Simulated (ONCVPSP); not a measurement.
# Pseudopotential generation for Cu: ONCV, PBE

Task: generate the file, and judge it by its errors in other configurations, its logarithmic derivatives, its ghosts and its cutoff.

Program: ONCVPSP 4.0.1.1 (patched build). Reference atom: PBE, scalar-relativistic, spherical and spin-unpolarised. All values are calculated.

## (1) The design

The settings as typed:

- element: copper (Cu, Z = 29)
- type: optimised norm-conserving Vanderbilt (ONCV)
- frozen core: [Ne]
- valence charge: 19
- reference configuration: 3s2 3p6 3d10 4p1
- partial waves: 3s: rc 0.80 bohr, ncon 3, nbas 7, qcut 9.7 1/bohr, 1 projector; 3p+4p: rc 1.15 bohr, ncon 4, nbas 9, qcut 13.8 1/bohr, 3 projectors, debl 2.2 Ha; 3d: rc 1.25 bohr, ncon 4, nbas 8, qcut 11.7 1/bohr, 1 projector
- local potential: polynomial inside 0.70 bohr (lpopt 5, dvloc0 3 Ha)
- core correction: not asked for

An earlier all-electron run gives the scale for the radii.

All-electron outer shells of the reference configuration (PBE, scalar-relativistic, ld1.x):

| shell | level (eV) | outermost node (bohr) | outermost maximum (bohr) |
| --- | --- | --- | --- |
| 2p | -918.96 | – | 0.16 |
| 3s | -116.83 | 0.29 | 0.61 |
| 3p | -74.29 | 0.26 | 0.62 |
| 3d | -7.15 | – | 0.60 |
| 4s | -6.07 | 0.89 | 2.21 |
| 4p | -1.71 | 0.97 | 3.35 |

## (2) Generation

Contents of Cu.dat:

```
# ATOM AND REFERENCE CONFIGURATION
# atsym  z   nc   nv     iexc    psfile
  Cu 29.00    3    4        4      upf
#
#   n    l    f
    1    0    2.00
    2    0    2.00
    2    1    6.00
    3    0    2.00
    3    1    6.00
    3    2   10.00
    4    1    1.00
#
# PSEUDOPOTENTIAL AND OPTIMIZATION
# lmax
    2
#
#   l,   rc,      ep,       ncon, nbas, qcut
    0    0.80    0.00    3    7    9.70
    1    1.15    0.00    4    9   13.80
    2    1.25    0.00    4    8   11.70
#
# LOCAL POTENTIAL
# lloc, lpopt,  rc(5),   dvloc0
    4    5    0.70    3.00
#
# VANDERBILT-KLEINMAN-BYLANDER PROJECTORs
# l, nproj, debl
    0    1    2.70
    1    3    2.20
    2    1    3.80
#
# MODEL CORE CHARGE
# icmod, fcfact, rcfact
    0    0.00    0.00
#
# LOG DERIVATIVE ANALYSIS
# epsh1, epsh2, depsh
   -6.00    5.00    0.04
#
# OUTPUT GRID
# rlmax, drl
    6.00    0.01
#
# TEST CONFIGURATIONS
# ncnf
    4
# nvcnf
#   n    l    f
    5
    3    0    2.00
    3    1    6.00
    3    2   10.00
    4    1    0.00
    4    0    1.00
#
    4
    3    0    2.00
    3    1    6.00
    3    2   10.00
    4    1    0.00
#
    4
    3    0    2.00
    3    1    6.00
    3    2    9.00
    4    1    0.00
#
    5
    3    0    2.00
    3    1    6.00
    3    2   10.00
    4    1    0.00
    4    0    0.50
#
```

On the command line:

```
oncvpsp.x < Cu.dat > Cu.out
```

What the program wrote to Cu.out (without the consistency checks and plot data):

```text
ONCVPSP  (Optimized Norm-Conservinng Vanderbilt PSeudopotential)
scalar-relativistic version 4.0.1.1, modified

#   n    l    f        energy (Ha)
    1    0    2.00    -3.2535258E+02
    2    0    2.00    -3.9117650E+01
    2    1    6.00    -3.3771129E+01
    3    0    2.00    -4.2934680E+00
    3    1    6.00    -2.7300368E+00
    3    2   10.00    -2.6287165E-01
    4    1    1.00    -6.3023465E-02

Reference configufation results
  iterations    34
  all-electron total energy (Ha)   -1.65469714D+03

Begin loop to  construct optimized pseudo wave functions
and semi-local pseudopoentials for all angular momenta

Calculating optimized projector #   1

 for l=   0

    Fraction of norm inside rc  0.677367
    Optimizing pswf for qcut=   9.69 a_B^-1,  ecut=  46.98 Ha
    Residual kinetic energy error=  3.70D-03 Ha

    Energy error per electron        Cutoff
         Ha          eV             Ha
         0.01000     0.27211       40.48
         0.00100     0.02721      132.37
         0.00010     0.00272      300.57

   Wellstate for l =  1  n =  5
     eigenvalue =   2.1370
     asymptotic potential =   2.6370
     half-point radius =  2.8262

Calculating optimized projector #   1

 for l=   1

    Fraction of norm inside rc  0.895765
    Optimizing pswf for qcut=  13.79 a_B^-1,  ecut=  95.14 Ha
    Residual kinetic energy error=  3.31D-09 Ha

    Energy error per electron        Cutoff
         Ha          eV             Ha
         0.01000     0.27211       37.53
         0.00100     0.02721       48.88
         0.00010     0.00272       59.10
         0.00001     0.00027       68.29

Calculating optimized projector #   2

 for l=   1

    Fraction of norm inside rc  0.009584
    Optimizing pswf for qcut=  13.79 a_B^-1,  ecut=  95.14 Ha
    Residual kinetic energy error=  2.00D-10 Ha

    Energy error per electron        Cutoff
         Ha          eV             Ha
         0.01000     0.27211       18.70
         0.00100     0.02721       30.93
         0.00010     0.00272       42.26
         0.00001     0.00027       52.21

Calculating optimized projector #   3

 for l=   1

    Fraction of norm inside rc  0.051306
    Optimizing pswf for qcut=  13.79 a_B^-1,  ecut=  95.14 Ha
    Residual kinetic energy error=  4.34D-09 Ha

    Energy error per electron        Cutoff
         Ha          eV             Ha
         0.01000     0.27211       29.27
         0.00100     0.02721       40.57
         0.00010     0.00272       50.17
         0.00001     0.00027       58.81

Calculating optimized projector #   1

 for l=   2

    Fraction of norm inside rc  0.734144
    Optimizing pswf for qcut=  11.72 a_B^-1,  ecut=  68.63 Ha
    Residual kinetic energy error=  4.04D-05 Ha

    Energy error per electron        Cutoff
         Ha          eV             Ha
         0.01000     0.27211       50.44
         0.00100     0.02721       58.63
         0.00010     0.00272       65.32
         0.00001     0.00027      144.12

Construct Vanderbilt / Kleinmman-Bylander projectors

B matrix Hermiticity error, ll=   1
   1   2    1.5349E-04
   1   3   -6.2997E-04
   2   3    4.2544E-05

  Orthonormal projector coefficients  1.0487E+01  2.2397E+00  2.8145E-01

Pseudoatom total energy -193.039098

Diagnostic tests using Vanderbilt-Kleinman-Bylander pseudopotentials
  1 or more projectors used as specified by nproj input data

   l    rcore       rmatch      e in        delta e   norm test  slope test

   0   0.8037914   0.8281963  -4.2934680   0.0001988   0.9999880   1.0001364

   1   1.1508592   1.1858018  -2.7300368   0.0000067   1.0002024   1.0002181
   1   1.1508592   1.1858018  -0.0630235   0.0000033   1.0001035   1.0000795
   1   1.1508592   1.1858018   2.1369765   0.0001567   1.0004039   1.0004039

   2   1.2513936   1.2893886  -0.2628717  -0.0000034   0.9999990   1.0000073

 Testing for bound ghosts
   n   l    E NL Schr. Eq   E Basis Diag.   E Cutoff

   1   0       -4.293269       -4.291994    195.55

   2   1       -2.730030       -2.729986    378.29
   3   1       -0.063020        0.365430    378.29

   3   2       -0.262875       -0.255962    164.85

 Testing for highly-localized positive-energy ghosts
       l    <radius>/rc     E Basis Diag.   E Cutoff

Test configuration 0

   n   l     f        eae           eps        diff
   1   0  2.0000 -325.35257577
   2   0  2.0000  -39.11764987
   2   1  6.0000  -33.77112875
   3   0  2.0000   -4.29346797   -4.29326919    1.99D-04
   3   1  6.0000   -2.73003682   -2.73003012    6.70D-06
   3   2 10.0000   -0.26287165   -0.26287506   -3.41D-06
   4   1  1.0000   -0.06302347   -0.06302017    3.29D-06

    Total energies and differences
      AE_ref= -1.65469714D+03  AE_tst= -1.65469714D+03  dif=  0.00D+00
      PS_ref= -1.93039098D+02  PS_tst= -1.93039098D+02  dif= -3.69D-13
      PSP excitation error=  3.69D-13

Test configuration 1

   n   l     f        eae           eps        diff
   1   0  2.0000 -325.27451999
   2   0  2.0000  -39.04522397
   2   1  6.0000  -33.69828223
   3   0  2.0000   -4.21529237   -4.21167656    3.62D-03
   3   1  6.0000   -2.65123870   -2.64782210    3.42D-03
   3   2 10.0000   -0.18516466   -0.18161805    3.55D-03
   4   0  1.0000   -0.16941097   -0.17361327   -4.20D-03

    Total energies and differences
      AE_ref= -1.65469714D+03  AE_tst= -1.65484922D+03  dif= -1.52D-01
      PS_ref= -1.93039098D+02  PS_tst= -1.93197241D+02  dif= -1.58D-01
      PSP excitation error=  6.06D-03

Test configuration 2

   n   l     f        eae           eps        diff
   1   0  2.0000 -325.59186900
   2   0  2.0000  -39.35290449
   2   1  6.0000  -34.00678728
   3   0  2.0000   -4.53200588   -4.53151500    4.91D-04
   3   1  6.0000   -2.96913099   -2.96879336    3.38D-04
   3   2 10.0000   -0.50194273   -0.50193944    3.29D-06

    Total energies and differences
      AE_ref= -1.65469714D+03  AE_tst= -1.65454971D+03  dif=  1.47D-01
      PS_ref= -1.93039098D+02  PS_tst= -1.92891691D+02  dif=  1.47D-01
      PSP excitation error=  2.32D-05

Test configuration 3

   n   l     f        eae           eps        diff
   1   0  2.0000 -326.21755518
   2   0  2.0000  -39.99094519
   2   1  6.0000  -34.64342349
   3   0  2.0000   -5.15541721   -5.15695667   -1.54D-03
   3   1  6.0000   -3.58743895   -3.58920178   -1.76D-03
   3   2  9.0000   -1.08881248   -1.08931161   -4.99D-04

    Total energies and differences
      AE_ref= -1.65469714D+03  AE_tst= -1.65376575D+03  dif=  9.31D-01
      PS_ref= -1.93039098D+02  PS_tst= -1.92107403D+02  dif=  9.32D-01
      PSP excitation error= -3.09D-04

Test configuration 4

   n   l     f        eae           eps        diff
   1   0  2.0000 -325.42463590
   2   0  2.0000  -39.19106666
   2   1  6.0000  -33.84449351
   3   0  2.0000   -4.36527124   -4.36305834    2.21D-03
   3   1  6.0000   -2.80180085   -2.79977438    2.03D-03
   3   2 10.0000   -0.33555824   -0.33364265    1.92D-03
   4   0  0.5000   -0.29759291   -0.30364390   -6.05D-03

    Total energies and differences
      AE_ref= -1.65469714D+03  AE_tst= -1.65473295D+03  dif= -3.58D-02
      PS_ref= -1.93039098D+02  PS_tst= -1.93078456D+02  dif= -3.94D-02
      PSP excitation error=  3.55D-03
```

It took 3.2 s on 1 thread of Intel Xeon 6975P-C, shared host.

Partial waves on a coarse radial grid (AE all-electron, PS pseudo):

| r (bohr) | 3s AE | 3s PS |
| --- | --- | --- |
| 0.062 | 0.0761 | 0.1223 |
| 0.125 | -0.6011 | 0.2526 |
| 0.188 | -0.6578 | 0.3949 |
| 0.250 | -0.2972 | 0.5493 |
| 0.312 | 0.1906 | 0.7138 |
| 0.375 | 0.6435 | 0.8794 |
| 0.438 | 0.9831 | 1.0284 |
| 0.500 | 1.1942 | 1.1462 |
| 0.562 | 1.2994 | 1.2283 |
| 0.625 | 1.3220 | 1.2698 |
| 0.688 | 1.2851 | 1.2634 |
| 0.750 | 1.2114 | 1.2084 |
| 0.812 | 1.1166 | 1.1167 |
| 0.875 | 1.0102 | 1.0102 |
| 0.938 | 0.9018 | 0.9018 |
| 1.000 | 0.7982 | 0.7982 |
| 1.062 | 0.7009 | 0.7009 |
| 1.125 | 0.6100 | 0.6100 |
| 1.188 | 0.5280 | 0.5280 |
| 1.250 | 0.4560 | 0.4560 |
| 1.312 | 0.3924 | 0.3924 |
| 1.375 | 0.3357 | 0.3358 |
| 1.438 | 0.2865 | 0.2865 |
| 1.500 | 0.2445 | 0.2445 |
| 1.562 | 0.2083 | 0.2083 |
| 1.625 | 0.1767 | 0.1767 |

## (3) The configuration tests of the same run

Excitation and ionisation energies from 3s2 3p6 3d10 4p1, with the error of the potential.

| valence configuration | charge | ΔE all-electron (eV) | error AE − PS (meV) |
| --- | --- | --- | --- |
| 3s2 3p6 3d10 4s1 4p0 | 0 | -4.138 | +165 |
| 3s2 3p6 3d10 4p0 | +1 | 4.012 | +0.6 |
| 3s2 3p6 3d9 4p0 | +2 | 25.344 | -8.4 |
| 3s2 3p6 3d10 4s0.5 4p0 | +0.5 | -0.974 | +97 |

## (4) Scattering by logarithmic derivatives

Taken from the files of the generation run. The phase is arctan(r·R′/R) of the radial function R, unwrapped, with energies in Ha. A pole is an energy at which the radial function vanishes at the test radius. The pseudo phase is shifted by a multiple of π to meet the all-electron one at the reference energy. Levels narrower than the energy grid can be missing from the poles. The last column is the largest difference on the grid between −0.5 and +0.5 Ha.

```tsv
channel	radius (bohr)	reference (Ha)	poles AE	poles PS	window around the reference with phases within 0.05 rad (Ha)	largest difference near zero (rad)
s	0.81	-4.29	1.88	1.19	below 2.8	0.018
p	1.16	-0.06	-1.66	-1.66	the whole range	0.000
d	1.27	-0.26	0.68	0.71	below 2.1	0.006
```

Phases (rad) along the scan:

| E (Ha) | s AE | s PS | p AE | p PS |
| --- | --- | --- | --- | --- |
| -5.96 | -0.766 | -0.772 | 1.080 | 1.080 |
| -5.40 | -0.924 | -0.927 | 0.985 | 0.985 |
| -4.84 | -1.048 | -1.049 | 0.820 | 0.820 |
| -4.28 | -1.146 | -1.146 | 0.476 | 0.476 |
| -3.72 | -1.223 | -1.224 | -0.251 | -0.251 |
| -3.16 | -1.286 | -1.287 | -0.976 | -0.976 |
| -2.60 | -1.338 | -1.341 | -1.322 | -1.322 |
| -2.04 | -1.382 | -1.386 | -1.494 | -1.494 |
| -1.48 | -1.419 | -1.425 | -1.600 | -1.600 |
| -0.92 | -1.452 | -1.461 | -1.678 | -1.678 |
| -0.36 | -1.480 | -1.492 | -1.743 | -1.743 |
| 0.20 | -1.506 | -1.522 | -1.806 | -1.806 |
| 0.76 | -1.529 | -1.550 | -1.872 | -1.872 |
| 1.32 | -1.551 | -1.577 | -1.950 | -1.950 |
| 1.88 | -1.571 | -1.604 | -2.048 | -2.048 |
| 2.44 | -1.589 | -1.632 | -2.182 | -2.182 |
| 3.00 | -1.607 | -1.662 | -2.381 | -2.381 |
| 3.56 | -1.625 | -1.696 | -2.684 | -2.684 |
| 4.12 | -1.642 | -1.735 | -3.109 | -3.109 |
| 4.68 | -1.658 | -1.783 | -3.554 | -3.554 |

## (5) Convergence and ghost test

From the same output: the cutoffs (Ha) at which the residual kinetic energy of the hardest occupied pseudo-wave falls to 1 and 0.1 mHa per electron are 132 Ha and 301 Ha.

The program's own ghost test: no bound ghost flagged; no localised positive-energy state flagged.

Cutoff (Ha) at which the first wave of each channel reaches a given error (Ha per electron):

| error | s | p | d |
| --- | --- | --- | --- |
| 1.0e-02 | 40.5 | 37.5 | 50.4 |
| 3.2e-03 | 48.9 | 43.4 | 54.9 |
| 1.0e-03 | 132.4 | 48.9 | 58.6 |
| 3.2e-04 | 213.7 | 54.1 | 62.1 |
| 1.0e-04 | 300.6 | 59.1 | 65.3 |

## (6) Outcome

| quantity | value |
| --- | --- |
| cutoffs for 1 and 0.1 mHa per electron, occupied waves | 132 Ha and 301 Ha |
| bound ghosts | none found |
| GHOST(+) flags | none at low energy |
| largest test error (AE − PS) | +165 meV, for 3s2 3p6 3d10 4s1 4p0 |
| largest phase difference near zero energy, channels read | 0.018 rad |

**Reading.** The worst unpolarised test, 3s2 3p6 3d10 4s1 4p0, is off by 165 meV on 4.1 eV; by total energies transferability rates as poor. It counts as very hard, with 132 Ha needed at the looser tolerance. At the looser tolerance the 3s wave is the slowest; 3d needs 59 Ha. No bound ghost shows below the valence levels. Near zero energy the phases of the channels with partial waves agree within 0.018 rad. These are tests on the free atom; a crystal test is still owed.
